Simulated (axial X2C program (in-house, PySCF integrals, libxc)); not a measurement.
# AgSr²⁺: bond curves with and without spin–orbit coupling

Aim: find the lowest determinant of AgSr²⁺, scan the bond at several levels and fit the constants, once spin-free and once with spin–orbit coupling.

The runs use an in-house X2C program for linear molecules on PySCF integrals; all-electron X2C, Ag dyall-v2z, Sr dyall-v2z.

All values are calculated.

**1. Set-up**

task.json reads:

```json
{"zs": [47, 38], "q": 2, "bas": ["dyall-v2z", "dyall-v2z"], "levels": ["PBE0", "HF", "PBE50", "BP86"], "cc": false, "r0": 3.13, "npts": 10, "nst": 2, "ntry": 6}
```

Keys: zs atomic numbers; q charge; bas basis sets; levels methods (HF also brings MP2); cc coupled cluster on or off; r0 starting distance in Å; npts points asked for on the curve; nst determinants followed; ntry starts of the search.

Command:

```sh
$ python so2c.py task.json out
```

Spin-free means the one-electron spin-free X2C Hamiltonian; two-component (2c) means X2C with spin–orbit coupling and atomic mean-field two-electron Coulomb and Gaunt terms. Basis: Ag dyall-v2z contracted to [10s10p7d2f], Sr dyall-v2z contracted to [10s11p7d]; Gaussian nuclei, density fitting. Masses: Ag 106.905 u, Sr 87.906 u.

Notation: σ, π±, δ± give the projection m of an orbital's angular momentum (0, ±1, ±2), α and β its spin, Λ and M_S the sums; ω is the projection of a spinor's total angular momentum and Ω the sum. Logs are in hartree.

The results follow Hamiltonian by Hamiltonian and level by level.

**2. Which state to follow**

PBE0 moves the distance from 3.130 Å to 3.452 Å and compares determinants there.

Spin-free determinants:

```csv
ΔE (eV),state,open shells
0.00,"M_S = 1/2, Λ = 0",beyond closed shells: σα
3.37,"M_S = 1/2, Λ = 1",beyond closed shells: π+α
4.08,"M_S = 1/2, Λ = 1","beyond closed shells: π+α, π+β, π-α"
4.15,"M_S = 1/2, Λ = 2","beyond closed shells: δ+α, δ+β, δ-α"
4.25,"M_S = 1/2, Λ = 2",beyond closed shells: δ+α
```

Two-component determinants:

| ΔE (eV) | state | open shells |
| --- | --- | --- |
| 0.00 | Ω = 1/2 | excess of +ω over −ω: ω = 1/2 |
| 3.39 | Ω = 3/2 | excess of +ω over −ω: ω = 3/2 |
| 3.90 | Ω = 3/2 | excess of +ω over −ω: ω = 3/2 |
| 3.94 | Ω = 5/2 | excess of +ω over −ω: ω = 5/2 |
| 4.26 | Ω = 5/2 | excess of +ω over −ω: ω = 5/2 |
| 6.47 | Ω = 5/2 | excess of +ω over −ω: 2 × ω = 1/2, ω = 3/2 |
| 6.58 | Ω = 7/2 | excess of +ω over −ω: 2 × ω = 1/2, ω = 5/2 |

**3. PBE0, spin-free**

State followed: M_S = 1/2, Λ = 0 (beyond closed shells: σα). The scan is laid around 3.452 Å, a first estimate of the minimum, and this SCF restarts from the orbitals of the search.

The SCF at the reference distance of 3.452 Å:

```text
spin-free X2C-1e  PBE0
basis functions 167  fitting functions 950  grid points 5808
iter        total energy     max residual
   1      -8493.521129342     3.21e-05
   2      -8493.521129347     2.60e-05
   3      -8493.521129351     7.21e-06
converged
one-electron -12242.80240002  Coulomb 3731.19197245  exact exchange -62.96246482  xc functional -192.73459233  nuclear repulsion 273.78635536
```

Along the bond, energies from the lowest point:

```
R (Å)  E (eV)  μ (D)  HOMO (eV)  LUMO (eV)  iterations
3.003  0.1307   9.38     -15.69     -13.01           9
3.141  0.0527   9.88     -15.47     -12.82           8
3.245  0.0200  10.24     -15.30     -12.68           8
3.348  0.0038  10.58     -15.13     -12.55           8
3.452  0.0000  10.89     -14.96     -12.43           3
3.573  0.0073  11.23     -14.77     -12.30           7
3.694  0.0234  11.53     -14.58     -12.17           7
3.849  0.0521  11.87     -14.35     -12.02           8
4.039  0.0931  12.21     -14.08     -11.84           8
4.315  0.1531  12.55     -13.72     -11.61           8
```

Dipoles are positive if Sr is the positive end and refer to the centre of mass.

Outer orbitals at the reference distance:

```tsv
symmetry	occupied	ε (eV)	atomic character
σα	yes	-18.70	98% Ag d
π+α	yes	-18.59	100% Ag d
π-α	yes	-18.59	100% Ag d
δ+α	yes	-18.52	100% Ag d
δ-α	yes	-18.52	100% Ag d
σβ	yes	-18.52	99% Ag d
π-β	yes	-18.48	100% Ag d
π+β	yes	-18.48	100% Ag d
δ-β	yes	-18.39	100% Ag d
δ+β	yes	-18.39	100% Ag d
σα	yes	-14.96	48% Ag s, 23% Sr s, 9% Sr d
σβ	no	-12.43	48% Ag s, 35% Sr s, 6% Sr p
σα	no	-11.22	61% Sr s, 14% Sr d, 12% Ag s
σβ	no	-10.84	47% Sr s, 26% Sr d, 15% Ag s
π+α	no	-10.60	90% Sr d, 8% Ag p
```

PBE0 fields in the half plane through the axis: z from -2.4 to 5.7 Å across, distance from the axis 0.15 to 2.25 Å upwards; Ag lies at z = 0 and Sr at z = 3.452 Å; the ELF is damped to zero where the density is low.

log10 density (e/bohr³). Ten even steps from ' ' (-5.61 ) to '@' (1.78 ):
```
    ....::::::--------------::::::::::::::::........    
  ....::::--------------------------------::::::::......
  ..::::----==============----------------------::::....
..::::----====++++++==========================----::::..
..::----====++++++++++++==========++++++++++++==----::::
::::--====++****##****++++======++++********++++==----::
::----==++**####%%####**++++++++++**########**++====--::
::----==++**##%%@@%%##**++++++++++**##@@@@##**++++==--::
```

ELF. Ten even steps from ' ' (0.00 ) to '@' (0.84 ):
```
                      ....::::::..                      
                  ....::--==**==..                      
                ......--==**##--                        
            ........::::++##**::    ::====--::          
          ....::--::::::==##**::..--##@@@@%%++::        
          ::==****++--::--**++::::##@@@@@@@@%%**::      
        ..--**@@%%@@**----**++::==@@##::::##@@%%==..    
        ..==%%::%%::%%==--++++--**@@::%%%%::@@@@**::    
```

Re = 3.437 Å, ωe = 71.4 cm⁻¹, ωexe = 0.326 cm⁻¹, Be = 0.02959 cm⁻¹, De = -1.81 eV, μ = 10.85 D.

**4. HF, spin-free**

Output at 3.452 Å:

```text
spin-free X2C-1e  HF
basis functions 167  fitting functions 950  grid points 5808
iter        total energy     max residual
   1      -8489.673931475     5.83e-01
   2      -8489.706796692     9.62e-03
   3      -8489.707993071     1.60e-02
   4      -8489.708331449     7.52e-03
   5      -8489.708406805     6.67e-04
   6      -8489.708419142     9.03e-04
   7      -8489.708421221     3.31e-04
   8      -8489.708421641     5.62e-05
   9      -8489.708421706     6.21e-05
  10      -8489.708421717     1.13e-05
  11      -8489.708421719     2.40e-06
converged
one-electron -12243.35615223  Coulomb 3731.87298521  exact exchange -252.01161005  xc functional 0.00000000  nuclear repulsion 273.78635536
```

No constants are quoted: too few points lie around the minimum for a second fit to confirm the first.

**5. PBE50, spin-free**

The SCF at the reference distance of 3.452 Å:

```text
spin-free X2C-1e  PBE50
basis functions 167  fitting functions 950  grid points 5808
iter        total energy     max residual
   1      -8493.665543097     1.95e-01
   2      -8493.669910746     6.63e-03
   3      -8493.670015105     2.40e-02
   4      -8493.670275849     1.40e-03
   5      -8493.670282176     3.84e-04
   6      -8493.670283749     2.45e-04
   7      -8493.670283859     4.18e-05
   8      -8493.670283879     2.53e-05
   9      -8493.670283880     4.02e-06
converged
one-electron -12243.77968480  Coulomb 3732.23636146  exact exchange -125.96869239  xc functional -129.94462351  nuclear repulsion 273.78635536
```

Re = 3.495 Å, ωe = 71.3 cm⁻¹, ωexe = 0.268 cm⁻¹, Be = 0.0286 cm⁻¹, De = -1.93 eV, μ = 10.93 D.

**6. BP86, spin-free**

Output at 3.452 Å:

```text
spin-free X2C-1e  BP86
basis functions 167  fitting functions 950  grid points 5808
iter        total energy     max residual
   1      -8495.178176161     2.74e-01
   2      -8495.183383371     1.13e-02
   3      -8495.184298378     2.58e-02
   4      -8495.184467659     2.01e-03
   5      -8495.184476341     1.96e-03
   6      -8495.184479960     4.47e-04
   7      -8495.184480207     1.55e-04
   8      -8495.184480259     4.15e-05
   9      -8495.184480260     9.72e-06
converged
one-electron -12242.11494591  Coulomb 3730.46555113  exact exchange 0.00000000  xc functional -257.32144084  nuclear repulsion 273.78635536
```

Re = 3.344 Å, ωe = 76.0 cm⁻¹, ωexe = 0.381 cm⁻¹, Be = 0.03126 cm⁻¹, De = -1.61 eV, μ = 10.83 D.

**7. MP2, spin-free**

Correlated methods: 19 electrons correlated (frozen shells, counted by type: Ag 4 s, 3 p, 1 d; Sr 3 s, 2 p, 1 d), 179 virtual spinors in MP2.

MP2: Re = 3.418 Å, ωe = 78.7 cm⁻¹, Be = 0.02991 cm⁻¹, De = -2.06 eV.

**8. The spin-free curves together**

Energy (eV) of the followed determinant, spin-free, from each level's lowest point:

```
R (Å)   PBE0     HF    MP2  PBE50   BP86
3.003  0.131  0.443  0.135  0.171  0.085
3.141  0.053  0.277  0.053  0.077  0.026
3.245  0.020  0.186  0.018  0.035  0.005
3.348  0.004  0.119  0.002  0.010  0.000
3.452  0.000  0.070  0.000  0.000  0.005
3.573  0.007  0.032  0.011  0.002  0.021
3.694  0.023  0.011  0.033  0.014  0.044
3.849  0.052  0.000  0.072  0.041  0.079
4.039  0.093  0.005  0.130  0.083  0.124
4.315  0.153  0.032  0.220  0.150  0.184
```

**9. PBE0, 2c**

State followed: Ω = 1/2 (excess of +ω over −ω: ω = 1/2). The scan is laid around 3.452 Å, a first estimate of the minimum, and this SCF restarts from the orbitals of the search.

The SCF at the reference distance of 3.452 Å:

```text
two-component X2C + atomic mean field  PBE0
basis functions 167  fitting functions 950  grid points 5808
iter        total energy     max residual
   1      -8490.124170123     7.11e-06
   2      -8490.124170123     3.85e-06
converged
one-electron -12233.52330042  Coulomb 3729.33189287  exact exchange -62.92836671  xc functional -192.63291118  nuclear repulsion 273.78635536  atomic mean-field constant -4.15784005
```

Along the bond, energies from the lowest point:

```
R (Å)  E (eV)  μ (D)  HOMO (eV)  LUMO (eV)  iterations
3.003  0.1306   9.38     -15.69     -13.01           9
3.141  0.0526   9.88     -15.47     -12.82           8
3.245  0.0199  10.23     -15.30     -12.69           8
3.348  0.0037  10.57     -15.13     -12.56           8
3.452  0.0000  10.89     -14.96     -12.43           2
3.573  0.0073  11.22     -14.77     -12.30           7
3.694  0.0234  11.53     -14.58     -12.17           7
3.849  0.0522  11.87     -14.35     -12.02           8
4.039  0.0931  12.20     -14.08     -11.84           8
4.315  0.1531  12.54     -13.72     -11.62           8
```

Dipoles are positive if Sr is the positive end and refer to the centre of mass.

Outer spinors at the reference distance:

```json
{"ω": "1/2", "occupied": "yes", "ε (eV)": "-18.93", "atomic character": "99% Ag d", "λ mixture": "60% σ, 40% π"}
{"ω": "-1/2", "occupied": "yes", "ε (eV)": "-18.91", "atomic character": "99% Ag d", "λ mixture": "66% π, 34% σ"}
{"ω": "-3/2", "occupied": "yes", "ε (eV)": "-18.85", "atomic character": "100% Ag d", "λ mixture": "82% δ, 18% π"}
{"ω": "3/2", "occupied": "yes", "ε (eV)": "-18.79", "atomic character": "100% Ag d", "λ mixture": "64% δ, 36% π"}
{"ω": "1/2", "occupied": "yes", "ε (eV)": "-18.39", "atomic character": "99% Ag d", "λ mixture": "60% π, 40% σ"}
{"ω": "-1/2", "occupied": "yes", "ε (eV)": "-18.34", "atomic character": "99% Ag d", "λ mixture": "66% σ, 34% π"}
{"ω": "3/2", "occupied": "yes", "ε (eV)": "-18.33", "atomic character": "100% Ag d", "λ mixture": "64% π, 36% δ"}
{"ω": "5/2", "occupied": "yes", "ε (eV)": "-18.31", "atomic character": "100% Ag d", "λ mixture": "100% δ"}
{"ω": "-3/2", "occupied": "yes", "ε (eV)": "-18.28", "atomic character": "100% Ag d", "λ mixture": "82% π, 18% δ"}
{"ω": "-5/2", "occupied": "yes", "ε (eV)": "-18.18", "atomic character": "100% Ag d", "λ mixture": "100% δ"}
{"ω": "1/2", "occupied": "yes", "ε (eV)": "-14.96", "atomic character": "48% Ag s, 23% Sr s, 9% Sr d", "λ mixture": "100% σ"}
{"ω": "-1/2", "occupied": "no", "ε (eV)": "-12.43", "atomic character": "48% Ag s, 35% Sr s, 6% Sr p", "λ mixture": "100% σ"}
{"ω": "1/2", "occupied": "no", "ε (eV)": "-11.22", "atomic character": "61% Sr s, 14% Sr d, 12% Ag s", "λ mixture": "100% σ"}
{"ω": "-1/2", "occupied": "no", "ε (eV)": "-10.85", "atomic character": "47% Sr s, 26% Sr d, 15% Ag s", "λ mixture": "100% σ"}
{"ω": "-1/2", "occupied": "no", "ε (eV)": "-10.62", "atomic character": "89% Sr d, 8% Ag p", "λ mixture": "100% π"}
```

PBE0 fields in the half plane through the axis: z from -2.4 to 5.7 Å across, distance from the axis 0.15 to 2.25 Å upwards; Ag lies at z = 0 and Sr at z = 3.452 Å; the ELF is damped to zero where the density is low.

log10 density (e/bohr³). Ten even steps from ' ' (-5.61 ) to '@' (1.78 ):
```
    ....::::::--------------::::::::::::::::........    
  ....::::--------------------------------::::::::......
  ..::::----==============----------------------::::....
..::::----====++++++==========================----::::..
..::----====++++++++++++==========++++++++++++==----::::
::::--====++****##****++++======++++********++++==----::
::----==++**####%%####**++++++++++**########**++====--::
::----==++**##%%@@%%##**++++++++++**##@@@@##**++++==--::
```

ELF. Ten even steps from ' ' (0.00 ) to '@' (0.84 ):
```
                      ....::::::..                      
                  ....::--==**==..                      
                ......::==**##--                        
            ........::::++##**::    ::====--::          
          ....::--::::::==##**::..--##@@@@%%++::        
          ::==****++--::--**++::::##@@@@@@@@%%**::      
        ..--**@@%%@@**----**++::==@@##::::##@@%%==..    
        ..==%%::%%::%%==--++++--**@@::%%%%::@@@@**::    
```

Re = 3.436 Å, ωe = 71.5 cm⁻¹, ωexe = 0.326 cm⁻¹, Be = 0.02959 cm⁻¹, De = -1.81 eV, μ = 10.84 D.

**10. HF, 2c**

The SCF at the reference distance of 3.452 Å:

```text
two-component X2C + atomic mean field  HF
basis functions 167  fitting functions 950  grid points 5808
iter        total energy     max residual
   1      -8486.276359077     5.83e-01
   2      -8486.309232601     9.61e-03
   3      -8486.310430566     1.60e-02
   4      -8486.310768332     7.51e-03
   5      -8486.310843910     6.67e-04
   6      -8486.310856334     9.06e-04
   7      -8486.310858445     3.34e-04
   8      -8486.310858877     5.74e-05
   9      -8486.310858947     6.44e-05
  10      -8486.310858960     1.21e-05
  11      -8486.310858961     2.84e-06
converged
one-electron -12234.07380736  Coulomb 3730.00949015  exact exchange -251.87505705  xc functional 0.00000000  nuclear repulsion 273.78635536  atomic mean-field constant -4.15784005
```

No constants are quoted: too few points lie around the minimum for a second fit to confirm the first.

**11. PBE50, 2c**

The SCF at the reference distance of 3.452 Å:

```text
two-component X2C + atomic mean field  PBE50
basis functions 167  fitting functions 950  grid points 5808
iter        total energy     max residual
   1      -8490.268293328     1.95e-01
   2      -8490.272662415     6.57e-03
   3      -8490.272766955     2.40e-02
   4      -8490.273027616     1.40e-03
   5      -8490.273033964     3.83e-04
   6      -8490.273035551     2.48e-04
   7      -8490.273035664     4.22e-05
   8      -8490.273035684     2.61e-05
   9      -8490.273035685     4.25e-06
converged
one-electron -12234.50008027  Coulomb 3730.37573958  exact exchange -125.90048032  xc functional -129.87672998  nuclear repulsion 273.78635536  atomic mean-field constant -4.15784005
```

Re = 3.495 Å, ωe = 71.3 cm⁻¹, ωexe = 0.268 cm⁻¹, Be = 0.02861 cm⁻¹, De = -1.94 eV, μ = 10.93 D.

**12. BP86, 2c**

Output at 3.452 Å:

```text
two-component X2C + atomic mean field  BP86
basis functions 167  fitting functions 950  grid points 5808
iter        total energy     max residual
   1      -8491.780801867     2.75e-01
   2      -8491.786014530     1.13e-02
   3      -8491.786926793     2.58e-02
   4      -8491.787095682     2.00e-03
   5      -8491.787104348     1.96e-03
   6      -8491.787107969     4.44e-04
   7      -8491.787108215     1.56e-04
   8      -8491.787108266     4.11e-05
   9      -8491.787108268     9.74e-06
converged
one-electron -12232.83675895  Coulomb 3728.60642272  exact exchange 0.00000000  xc functional -257.18528734  nuclear repulsion 273.78635536  atomic mean-field constant -4.15784005
```

Re = 3.343 Å, ωe = 76.0 cm⁻¹, ωexe = 0.382 cm⁻¹, Be = 0.03126 cm⁻¹, De = -1.62 eV, μ = 10.82 D.

**13. Correlated methods, 2c**

Correlated methods: 19 electrons correlated (frozen shells, counted by type: Ag 4 s, 3 p, 1 d; Sr 3 s, 2 p, 1 d), 179 virtual spinors in MP2.

MP2: Re = 3.418 Å, ωe = 78.7 cm⁻¹, Be = 0.0299 cm⁻¹, De = -2.06 eV.

**14. The 2c curves together**

Energy (eV) of the followed determinant, 2c, from each level's lowest point:

```
R (Å)   PBE0     HF    MP2  PBE50   BP86
3.003  0.131  0.443  0.136  0.171  0.085
3.141  0.053  0.277  0.053  0.077  0.026
3.245  0.020  0.186  0.019  0.034  0.005
3.348  0.004  0.119  0.002  0.010  0.000
3.452  0.000  0.070  0.000  0.000  0.005
3.573  0.007  0.032  0.011  0.002  0.021
3.694  0.023  0.011  0.033  0.014  0.044
3.849  0.052  0.000  0.072  0.041  0.079
4.039  0.093  0.005  0.130  0.083  0.124
4.315  0.153  0.031  0.219  0.150  0.184
```

The whole job took 2.7 min on 1 thread of Arm Neoverse N1, shared host; peak memory 0.38 GiB.

**15. Constants**

Lowest determinant that the search found at its distance, spin-free: M_S = 1/2, Λ = 0 (beyond closed shells: σα).

Lowest determinant that the search found at its distance, 2c: Ω = 1/2 (excess of +ω over −ω: ω = 1/2).

| Hamiltonian | level | Re (Å) | ωe (cm⁻¹) | De (eV) | μ (D) |
| --- | --- | --- | --- | --- | --- |
| spin-free | PBE0 | 3.437 | 71.4 | -1.81 | 10.85 |
| spin-free | MP2 | 3.418 | 78.7 | -2.06 | n/a |
| spin-free | PBE50 | 3.495 | 71.3 | -1.93 | 10.93 |
| spin-free | BP86 | 3.344 | 76.0 | -1.61 | 10.83 |
| 2c | PBE0 | 3.436 | 71.5 | -1.81 | 10.84 |
| 2c | MP2 | 3.418 | 78.7 | -2.06 | n/a |
| 2c | PBE50 | 3.495 | 71.3 | -1.94 | 10.93 |
| 2c | BP86 | 3.343 | 76.0 | -1.62 | 10.82 |

Dipoles are positive if Sr is the positive end and refer to the centre of mass. No constants: spin-free HF (too few points lie around the minimum for a second fit to confirm the first); 2c HF (too few points lie around the minimum for a second fit to confirm the first).

Time per point (s) on 1 thread of Arm Neoverse N1, shared host (2c runs); the times are rough: PBE0 1.3, MP2 1.3, PBE50 1.3, BP86 0.6.

**Reading.** At MP2, going from spin-free to two-component changes Re by +1 mÅ, ωe by -0.1 %; the spin-free picture holds up (part of it comes from the scalar share of the two-electron terms). It costs about 1.6 times the time. De moves by 0.00 eV; both De rest on single-determinant atoms, which can miss part of an open shell's spin–orbit lowering. De is negative at PBE0, MP2, PBE50, BP86: there the minimum lies above the ground-state fragments.

De refers to Ag+ + Sr+, each in the lowest determinant found, which need not be this curve's own limit. Each curve is one determinant whose occupation by symmetry is held fixed; it was picked as the lowest of a PBE0 search that is not exhaustive. Dissociation energies refer to the lowest single-determinant-based atoms at the same level and basis. Density functionals use the spin component along the axis (collinear).
